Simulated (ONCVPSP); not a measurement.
# Pseudopotential generation for iridium: ONCV, LDA (Perdew-Wang 92)

Aim: build the potential from the settings below, then test how well it stands in for the atom: other configurations, scattering, ghost states and the plane-wave cutoff that it needs.

Program: ONCVPSP 4.0.1. Reference atom: LDA (Perdew-Wang 92), scalar-relativistic, spherical and spin-unpolarised. All values are calculated.

### 1 Settings

Typed settings, in words:

```
element                 : iridium (Ir, Z = 77)
type                    : optimised norm-conserving Vanderbilt (ONCV)
frozen core             : [Kr] 4d10 4f14
valence charge          : 17
reference configuration : 5s2 5p6 5d7 6s2
partial waves           : 5s+6s: rc 1.85 bohr, ncon 4, nbas 8, qcut 5.2 1/bohr, 2 projectors; 5p: rc 1.10 bohr, ncon 5, nbas 9, qcut 6.7 1/bohr, 2 projectors, debl 2.3 Ha; 5d: rc 1.95 bohr, ncon 4, nbas 9, qcut 6.4 1/bohr, 2 projectors, debl 0.4 Ha
local potential         : polynomial inside 0.90 bohr (lpopt 5, dvloc0 0 Ha)
core correction         : Teter function, fcfact 5.25, rcfact 1.6
```

The outer shells as boxes (Hund's rule for the drawing; the calculation is spin-unpolarised):

```
[Kr] core
4d [↑↓][↑↓][↑↓][↑↓][↑↓]
4f [↑↓][↑↓][↑↓][↑↓][↑↓][↑↓][↑↓]
5s [↑↓]
5p [↑↓][↑↓][↑↓]
5d [↑↓][↑↓][↑ ][↑ ][↑ ]
6s [↑↓]
```

An earlier all-electron run gives the scale for the radii.

All-electron outer shells of the reference configuration (LDA (PZ), scalar-relativistic, ld1.x):

```
shell  level (eV)  outermost node (bohr)  outermost maximum (bohr)
   5s      -98.30                   0.50                      0.89
   4f      -62.55                      –                      0.39
   5p      -54.92                   0.54                      1.01
   5d       -7.36                   0.59                      1.31
   6s       -6.59                   1.17                      2.38
   6p       -1.35                   1.39                      3.43
```

### 2 The generation run

Input file Ir.dat:

```
# ATOM AND REFERENCE CONFIGURATION
# atsym  z   nc   nv     iexc    psfile
  Ir 77.00   10    4  -001012      upf
#
#   n    l    f
    1    0    2.00
    2    0    2.00
    2    1    6.00
    3    0    2.00
    3    1    6.00
    3    2   10.00
    4    0    2.00
    4    1    6.00
    4    2   10.00
    4    3   14.00
    5    0    2.00
    5    1    6.00
    5    2    7.00
    6    0    2.00
#
# PSEUDOPOTENTIAL AND OPTIMIZATION
# lmax
    2
#
#   l,   rc,      ep,       ncon, nbas, qcut
    0    1.85    0.00    4    8    5.20
    1    1.10    0.00    5    9    6.70
    2    1.95    0.00    4    9    6.40
#
# LOCAL POTENTIAL
# lloc, lpopt,  rc(5),   dvloc0
    4    5    0.90    0.00
#
# VANDERBILT-KLEINMAN-BYLANDER PROJECTORs
# l, nproj, debl
    0    2    3.50
    1    2    2.30
    2    2    0.40
#
# MODEL CORE CHARGE
# icmod, fcfact, rcfact
    3    5.25    1.60
#
# LOG DERIVATIVE ANALYSIS
# epsh1, epsh2, depsh
   -5.00    5.00    0.04
#
# OUTPUT GRID
# rlmax, drl
    6.00    0.01
#
# TEST CONFIGURATIONS
# ncnf
    4
# nvcnf
#   n    l    f
    4
    5    0    2.00
    5    1    6.00
    5    2    7.00
    6    0    1.00
#
    4
    5    0    2.00
    5    1    6.00
    5    2    7.00
    6    0    0.00
#
    4
    5    0    2.00
    5    1    6.00
    5    2    6.00
    6    0    0.00
#
    5
    5    0    2.00
    5    1    6.00
    5    2    7.00
    6    0    0.00
    6    1    1.00
#
```

The run is started by

```console
$ oncvpsp.x < Ir.dat > Ir.out
```

Output in Ir.out (without the consistency checks and plot data):

```text
ONCVPSP  (Optimized Norm-Conservinng Vanderbilt PSeudopotential)
scalar-relativistic version 4.0.1

#   n    l    f        energy (Ha)
    1    0    2.00    -2.7957567E+03
    2    0    2.00    -4.8911782E+02
    2    1    6.00    -4.2505080E+02
    3    0    2.00    -1.1438594E+02
    3    1    6.00    -9.5657045E+01
    3    2   10.00    -7.5016426E+01
    4    0    2.00    -2.4377146E+01
    4    1    6.00    -1.8232964E+01
    4    2   10.00    -1.0689155E+01
    4    3   14.00    -2.2982629E+00
    5    0    2.00    -3.6123748E+00
    5    1    6.00    -2.0184380E+00
    5    2    7.00    -2.7031258E-01
    6    0    2.00    -2.4196379E-01

Reference configufation results
  iterations    25
  all-electron total energy (Ha)   -1.78174959D+04

Begin loop to  construct optimized pseudo wave functions
and semi-local pseudopoentials for all angular momenta

Calculating optimized projector #   1

 for l=   0

    Fraction of norm inside rc  0.987410
    Optimizing pswf for qcut=   5.19 a_B^-1,  ecut=  13.49 Ha
    Residual kinetic energy error=  5.35D-05 Ha

    Energy error per electron        Cutoff
         Ha          eV             Ha
         0.01000     0.27211        6.14
         0.00100     0.02721        7.82
         0.00010     0.00272        9.90
         0.00001     0.00027       47.46

Calculating optimized projector #   2

 for l=   0

    Fraction of norm inside rc  0.134672
    Optimizing pswf for qcut=   5.19 a_B^-1,  ecut=  13.49 Ha
    Residual kinetic energy error=  3.32D-04 Ha

    Energy error per electron        Cutoff
         Ha          eV             Ha
         0.01000     0.27211        5.08
         0.00100     0.02721        8.51
         0.00010     0.00272       27.28
         0.00001     0.00027       66.23

   Wellstate for l =  1  n =  6
     eigenvalue =   0.2816
     asymptotic potential =   0.7816
     half-point radius =  3.3741

Calculating optimized projector #   1

 for l=   1

    Fraction of norm inside rc  0.504420
    Optimizing pswf for qcut=   6.69 a_B^-1,  ecut=  22.37 Ha
    Residual kinetic energy error=  2.90D-02 Ha

    Energy error per electron        Cutoff
         Ha          eV             Ha
         0.01000     0.27211       40.62
         0.00100     0.02721      165.08
         0.00010     0.00272      205.86
         0.00001     0.00027      228.75

Calculating optimized projector #   2

 for l=   1

    Fraction of norm inside rc  0.060659
    Optimizing pswf for qcut=   6.69 a_B^-1,  ecut=  22.37 Ha
    Residual kinetic energy error=  7.28D-03 Ha

    Energy error per electron        Cutoff
         Ha          eV             Ha
         0.01000     0.27211       20.03
         0.00100     0.02721       94.33
         0.00010     0.00272      255.77
         0.00001     0.00027      289.61

   Wellstate for l =  2  n =  6
     eigenvalue =   0.1297
     asymptotic potential =   0.6297
     half-point radius = 12.4443

Calculating optimized projector #   1

 for l=   2

    Fraction of norm inside rc  0.697581
    Optimizing pswf for qcut=   6.40 a_B^-1,  ecut=  20.48 Ha
    Residual kinetic energy error=  3.11D-05 Ha

    Energy error per electron        Cutoff
         Ha          eV             Ha
         0.01000     0.27211       12.94
         0.00100     0.02721       16.27
         0.00010     0.00272       19.28
         0.00001     0.00027       36.37

Calculating optimized projector #   2

 for l=   2

    Fraction of norm inside rc  0.034079
    Optimizing pswf for qcut=   6.40 a_B^-1,  ecut=  20.48 Ha
    Residual kinetic energy error=  2.56D-06 Ha

    Energy error per electron        Cutoff
         Ha          eV             Ha
         0.01000     0.27211        8.18
         0.00100     0.02721       12.67
         0.00010     0.00272       16.14
         0.00001     0.00027       19.08

Construct Vanderbilt / Kleinmman-Bylander projectors

B matrix Hermiticity error, ll=   0
   1   2    5.5109E-04

  Orthonormal projector coefficients  1.9276E+01  2.3474E+00

B matrix Hermiticity error, ll=   1
   1   2    3.9198E-04

  Orthonormal projector coefficients  4.3979E+01  1.0865E+01

B matrix Hermiticity error, ll=   2
   1   2    1.9768E-05

  Orthonormal projector coefficients  1.3626E+01  2.3980E+00

Model core correction analysis
  based on d2Exc/dn_idn_j

d2excae - all-electron derivatives

   -2.643337D-02   -2.334978D-02   -1.217832D-02   -1.902379D-03
   -2.334981D-02   -2.307197D-02   -1.494548D-02   -2.940206D-03
   -1.217837D-02   -1.494551D-02   -1.649646D-02   -1.023502D-02
   -1.902380D-03   -2.940147D-03   -1.023395D-02   -2.133713D-02

d2excps - pseudofunction derivatives with no core correction

   -6.009433D-02   -3.245247D-02   -1.426204D-02   -4.857465D-03
   -3.245428D-02   -3.216998D-02   -1.849129D-02   -3.472226D-03
   -1.426257D-02   -1.849151D-02   -1.817627D-02   -1.041298D-02
   -4.858827D-03   -3.472192D-03   -1.041191D-02   -2.162915D-02

rms 2nd derivative error    9.475056E-03

rmatch, rhocmatch    0.8470   15.3960

Teter function model core charge with specified parameters

d2excps - pseudofunction derivatives with core correction

   -2.478566D-02   -1.782095D-02   -9.104910D-03   -2.142589D-03
   -1.782093D-02   -2.024603D-02   -1.323422D-02   -2.658393D-03
   -9.104887D-03   -1.323419D-02   -1.529525D-02   -1.008034D-02
   -2.142587D-03   -2.658326D-03   -1.007926D-02   -2.135664D-02

rms 2nd derivative error    2.479313E-03

Pseudoatom total energy -106.761471

Diagnostic tests using Vanderbilt-Kleinman-Bylander pseudopotentials
  1 or more projectors used as specified by nproj input data

   l    rcore       rmatch      e in        delta e   norm test  slope test

   0   1.8545510   1.9108592  -3.6123748  -0.0000016   1.0000643   1.0000363
   0   1.8545510   1.9108592  -0.2419638   0.0000018   1.0000246   1.0000154

   1   1.1020834   1.1355451  -2.0184380  -0.0000362   1.0001998   1.0002651
   1   1.1020834   1.1355451   0.2815620   0.0000124   1.0005814   1.0005814

   2   1.9571343   2.0165571  -0.2703126   0.0000015   1.0000912   1.0001065
   2   1.9571343   2.0165571   0.1296874   0.0000062   1.0001844   1.0001844

 Testing for bound ghosts
   n   l    E NL Schr. Eq   E Basis Diag.   E Cutoff

   1   0       -3.612376       -3.612375     77.30
       0                       -2.535164     77.30  WARNING - GHOST(-)
   2   0       -0.241962       -0.223437     77.30

   2   1       -2.018474       -2.016800    324.56

   3   2       -0.270311       -0.269273    115.75

 Testing for highly-localized positive-energy ghosts
       l    <radius>/rc     E Basis Diag.   E Cutoff

       1        0.748605        9.202147    324.56  WARNING - GHOST(+)

Test configuration 0

   n   l     f        eae           eps        diff
   1   0  2.0000-2795.75671994
   2   0  2.0000 -489.11781967
   2   1  6.0000 -425.05079746
   3   0  2.0000 -114.38593670
   3   1  6.0000  -95.65704526
   3   2 10.0000  -75.01642624
   4   0  2.0000  -24.37714647
   4   1  6.0000  -18.23296441
   4   2 10.0000  -10.68915483
   4   3 14.0000   -2.29826286
   5   0  2.0000   -3.61237485   -3.61237640   -1.56D-06
   5   1  6.0000   -2.01843801   -2.01847418   -3.62D-05
   5   2  7.0000   -0.27031258   -0.27031109    1.49D-06
   6   0  2.0000   -0.24196379   -0.24196197    1.82D-06

    Total energies and differences
      AE_ref= -1.78174959D+04  AE_tst= -1.78174959D+04  dif=  0.00D+00
      PS_ref= -1.06761471D+02  PS_tst= -1.06761471D+02  dif= -4.26D-14
      PSP excitation error=  4.26D-14

Test configuration 1

   n   l     f        eae           eps        diff
   1   0  2.0000-2796.06595495
   2   0  2.0000 -489.42475896
   2   1  6.0000 -425.35780450
   3   0  2.0000 -114.69331490
   3   1  6.0000  -95.96442441
   3   2 10.0000  -75.32360566
   4   0  2.0000  -24.68475077
   4   1  6.0000  -18.54055635
   4   2 10.0000  -10.99666975
   4   3 14.0000   -2.60579595
   5   0  2.0000   -3.92038339   -3.92290059   -2.52D-03
   5   1  6.0000   -2.32715227   -2.32745210   -3.00D-04
   5   2  7.0000   -0.57273589   -0.57262033    1.16D-04
   6   0  1.0000   -0.51113844   -0.51138257   -2.44D-04

    Total energies and differences
      AE_ref= -1.78174959D+04  AE_tst= -1.78171219D+04  dif=  3.74D-01
      PS_ref= -1.06761471D+02  PS_tst= -1.06387226D+02  dif=  3.74D-01
      PSP excitation error= -2.32D-04

Test configuration 2

   n   l     f        eae           eps        diff
   1   0  2.0000-2796.41503036
   2   0  2.0000 -489.77069566
   2   1  6.0000 -425.70384221
   3   0  2.0000 -115.03952701
   3   1  6.0000  -96.31063823
   3   2 10.0000  -75.66959615
   4   0  2.0000  -25.03109912
   4   1  6.0000  -18.88687292
   4   2 10.0000  -11.34286169
   4   3 14.0000   -2.95188843
   5   0  2.0000   -4.26612669   -4.27247559   -6.35D-03
   5   1  6.0000   -2.67292577   -2.67379742   -8.72D-04
   5   2  7.0000   -0.90804866   -0.90793064    1.18D-04

    Total energies and differences
      AE_ref= -1.78174959D+04  AE_tst= -1.78164662D+04  dif=  1.03D+00
      PS_ref= -1.06761471D+02  PS_tst= -1.05730824D+02  dif=  1.03D+00
      PSP excitation error= -9.25D-04

Test configuration 3

   n   l     f        eae           eps        diff
   1   0  2.0000-2796.93687982
   2   0  2.0000 -490.29433383
   2   1  6.0000 -426.22746969
   3   0  2.0000 -115.56050609
   3   1  6.0000  -96.83161825
   3   2 10.0000  -76.19108913
   4   0  2.0000  -25.55086473
   4   1  6.0000  -19.40656452
   4   2 10.0000  -11.86248938
   4   3 14.0000   -3.47051187
   5   0  2.0000   -4.77608370   -4.78405170   -7.97D-03
   5   1  6.0000   -3.17335522   -3.17521118   -1.86D-03
   5   2  6.0000   -1.36676075   -1.36723076   -4.70D-04

    Total energies and differences
      AE_ref= -1.78174959D+04  AE_tst= -1.78153327D+04  dif=  2.16D+00
      PS_ref= -1.06761471D+02  PS_tst= -1.04596952D+02  dif=  2.16D+00
      PSP excitation error= -1.28D-03

Test configuration 4

   n   l     f        eae           eps        diff
   1   0  2.0000-2796.12738957
   2   0  2.0000 -489.48512597
   2   1  6.0000 -425.41812041
   3   0  2.0000 -114.75409822
   3   1  6.0000  -96.02519380
   3   2 10.0000  -75.38427410
   4   0  2.0000  -24.74572335
   4   1  6.0000  -18.60151257
   4   2 10.0000  -11.05757128
   4   3 14.0000   -2.66666801
   5   0  2.0000   -3.98115693   -3.98680423   -5.65D-03
   5   1  6.0000   -2.38771091   -2.38848130   -7.70D-04
   5   2  7.0000   -0.62782029   -0.62770504    1.15D-04
   6   1  1.0000   -0.30539289   -0.30546273   -6.98D-05

    Total energies and differences
      AE_ref= -1.78174959D+04  AE_tst= -1.78168802D+04  dif=  6.16D-01
      PS_ref= -1.06761471D+02  PS_tst= -1.06145118D+02  dif=  6.16D-01
      PSP excitation error= -6.48D-04
```

Run time: 3.7 s. Hardware: 1 thread, shared host.

All-electron and pseudo partial waves u(r) = r·R(r), from the program's wave files:

```csv
r (bohr),5d AE,5d PS,5p AE,5p PS
0.098,0.2550,0.0019,0.2242,0.0188
0.195,0.0200,0.0144,0.1637,0.0654
0.292,-0.3145,0.0457,-0.4591,0.1405
0.390,-0.3801,0.1011,-0.5556,0.2580
0.488,-0.2338,0.1806,-0.2239,0.4031
0.585,-0.0047,0.2789,0.2230,0.5568
0.682,0.2289,0.3895,0.6131,0.7296
0.780,0.4319,0.5038,0.8882,0.9102
0.878,0.5892,0.6106,1.0428,1.0442
0.975,0.7002,0.7003,1.0994,1.0992
1.072,0.7724,0.7688,1.0873,1.0871
1.170,0.8134,0.8139,1.0299,1.0297
1.268,0.8295,0.8353,0.9464,0.9462
1.365,0.8273,0.8358,0.8517,0.8515
1.463,0.8118,0.8197,0.7532,0.7530
1.560,0.7873,0.7925,0.6586,0.6585
1.658,0.7565,0.7588,0.5696,0.5695
1.755,0.7222,0.7227,0.4895,0.4894
1.852,0.6858,0.6858,0.4181,0.4181
1.950,0.6482,0.6481,0.3548,0.3548
2.047,0.6110,0.6109,0.3004,0.3003
2.145,0.5740,0.5740,0.2530,0.2529
2.242,0.5386,0.5386,0.2128,0.2128
2.340,0.5042,0.5041,0.1783,0.1783
2.438,0.4713,0.4713,0.1491,0.1490
2.535,0.4404,0.4404,0.1246,0.1246
```

Densities times 4π (e/bohr³); a dash where the program caps the true core:

```csv
r (bohr),pseudo valence,true core,model core
0.098,10.38,–,79.5
0.292,10.42,–,69.75
0.488,11.87,–,53.37
0.682,13.81,61.08,35.54
0.878,14.64,12.01,20.17
1.072,11.23,2.728,9.673
1.268,7.09,0.6957,3.73
1.463,4.165,0.1961,1.101
1.658,2.436,0.05894,0.2176
1.852,1.489,0.0186,0.0193
2.047,0.9541,0.006048,4.078e-05
2.242,0.6356,0.002021,0.001703
2.438,0.4347,0.0006877,0.000806
```

### 3 The configuration tests of the same run

Excitation and ionisation energies from 5s2 5p6 5d7 6s2, with the error of the potential.

| valence configuration | charge | ΔE all-electron (eV) | error AE − PS (meV) |
| --- | --- | --- | --- |
| 5s2 5p6 5d7 6s1 | +1 | 10.177 | -6.3 |
| 5s2 5p6 5d7 6s0 | +2 | 28.020 | -25 |
| 5s2 5p6 5d6 6s0 | +3 | 58.865 | -35 |
| 5s2 5p6 5d7 6s0 6p1 | +1 | 16.754 | -18 |

### 4 Scattering by logarithmic derivatives

Taken from the files of the generation run. The phase is arctan(r·R′/R) of the radial function R, unwrapped, with energies in Ha. A pole is an energy at which the radial function vanishes at the test radius. The pseudo phase is shifted by a multiple of π to meet the all-electron one at the reference energy. Levels narrower than the energy grid can be missing from the poles. n/a: a narrow level or a reset projector energy made the automatic matching unsafe. The last column is the largest difference on the grid between −0.5 and +0.5 Ha.

| channel | radius (bohr) | reference (Ha) | poles AE | poles PS | window around the reference with phases within 0.05 rad (Ha) | largest difference near zero (rad) |
| --- | --- | --- | --- | --- | --- | --- |
| s | 1.88 | -0.24 | -3.48, 3.92 | -3.48, 3.88 | n/a | n/a |
| p | 1.12 | -2.02 | 3.95 | 3.90 | the whole range | 0.000 |
| d | 1.98 | -0.27 | 0.49 | 0.49 | the whole range | 0.000 |

Phases (rad) along the scan:

```csv
E (Ha),s AE,s PS,p AE,p PS
-4.96,1.296,4.437,0.547,0.545
-4.48,1.235,4.375,0.315,0.314
-4.00,0.977,4.116,0.020,0.019
-3.52,-1.534,1.607,-0.303,-0.304
-3.04,-1.751,1.389,-0.596,-0.597
-2.56,-1.831,1.269,-0.826,-0.826
-2.08,-1.902,-1.900,-0.994,-0.994
-1.60,-1.994,-1.992,-1.117,-1.117
-1.12,-2.137,-2.136,-1.209,-1.209
-0.64,-2.410,-2.410,-1.280,-1.280
-0.16,-2.985,-2.984,-1.335,-1.335
0.32,-3.744,-3.743,-1.381,-1.381
0.80,-4.179,-4.179,-1.418,-1.418
1.28,-4.386,-4.386,-1.450,-1.450
1.76,-4.500,-4.500,-1.477,-1.477
2.24,-4.573,-4.573,-1.501,-1.502
2.72,-4.624,-4.625,-1.523,-1.523
3.20,-4.664,-4.665,-1.543,-1.544
3.68,-4.697,-4.699,-1.561,-1.562
4.16,-4.727,-4.730,-1.578,-1.580
4.64,-4.755,-4.761,-1.595,-1.598
```

### 5 Plane-wave cutoff and ghosts

From the same output: the cutoffs (Ha) at which the residual kinetic energy of the hardest occupied pseudo-wave falls to 1 and 0.1 mHa per electron are 165 Ha and 206 Ha.

The program's own ghost test: GHOST(-) flagged for s at -69.0 eV; GHOST(+) flagged for p at 250.4 eV.

Cutoff (Ha) at which the first wave of each channel reaches a given error (Ha per electron):

```csv
error,s,p,d
1.0e-02,6.1,40.6,12.9
3.2e-03,7.0,91.0,14.8
1.0e-03,7.8,165.1,16.3
3.2e-04,8.8,189.8,17.8
1.0e-04,9.9,205.9,19.3
3.2e-05,24.4,218.7,20.7
1.0e-05,47.5,228.7,36.4
```

### 6 Results

| quantity | value |
| --- | --- |
| cutoffs for 1 and 0.1 mHa per electron, occupied waves | 165 Ha and 206 Ha |
| bound ghosts | s at -68.99 eV |
| GHOST(+) flags | p at 250 eV |
| largest test error (AE − PS) | -35 meV, for 5s2 5p6 5d6 6s0 |
| largest phase difference near zero energy, channels read | 0.000 rad |
| rms error of d²Exc/dn², without and with the model core | 9.48 and 2.48 mHa |

What this shows: A bound ghost (s) makes it unfit for use: electrons can fall into a state that the atom doesn't have. By total energies transferability is fair: the largest error is 35 meV on 58.9 eV, for 5s2 5p6 5d6 6s0. That test lies far up in energy; among those under 40 eV, nearer to bonding, the largest error is 25 meV. It counts as very hard, with 165 Ha needed at the looser tolerance. At the looser tolerance the 5p wave is the slowest; 5d needs 16 Ha. Near zero energy the phases of the channels with partial waves that could be evaluated agree within 0.001 rad. The program also flags highly localised states, GHOST(+) (p). All of this concerns the isolated atom, not yet a solid.
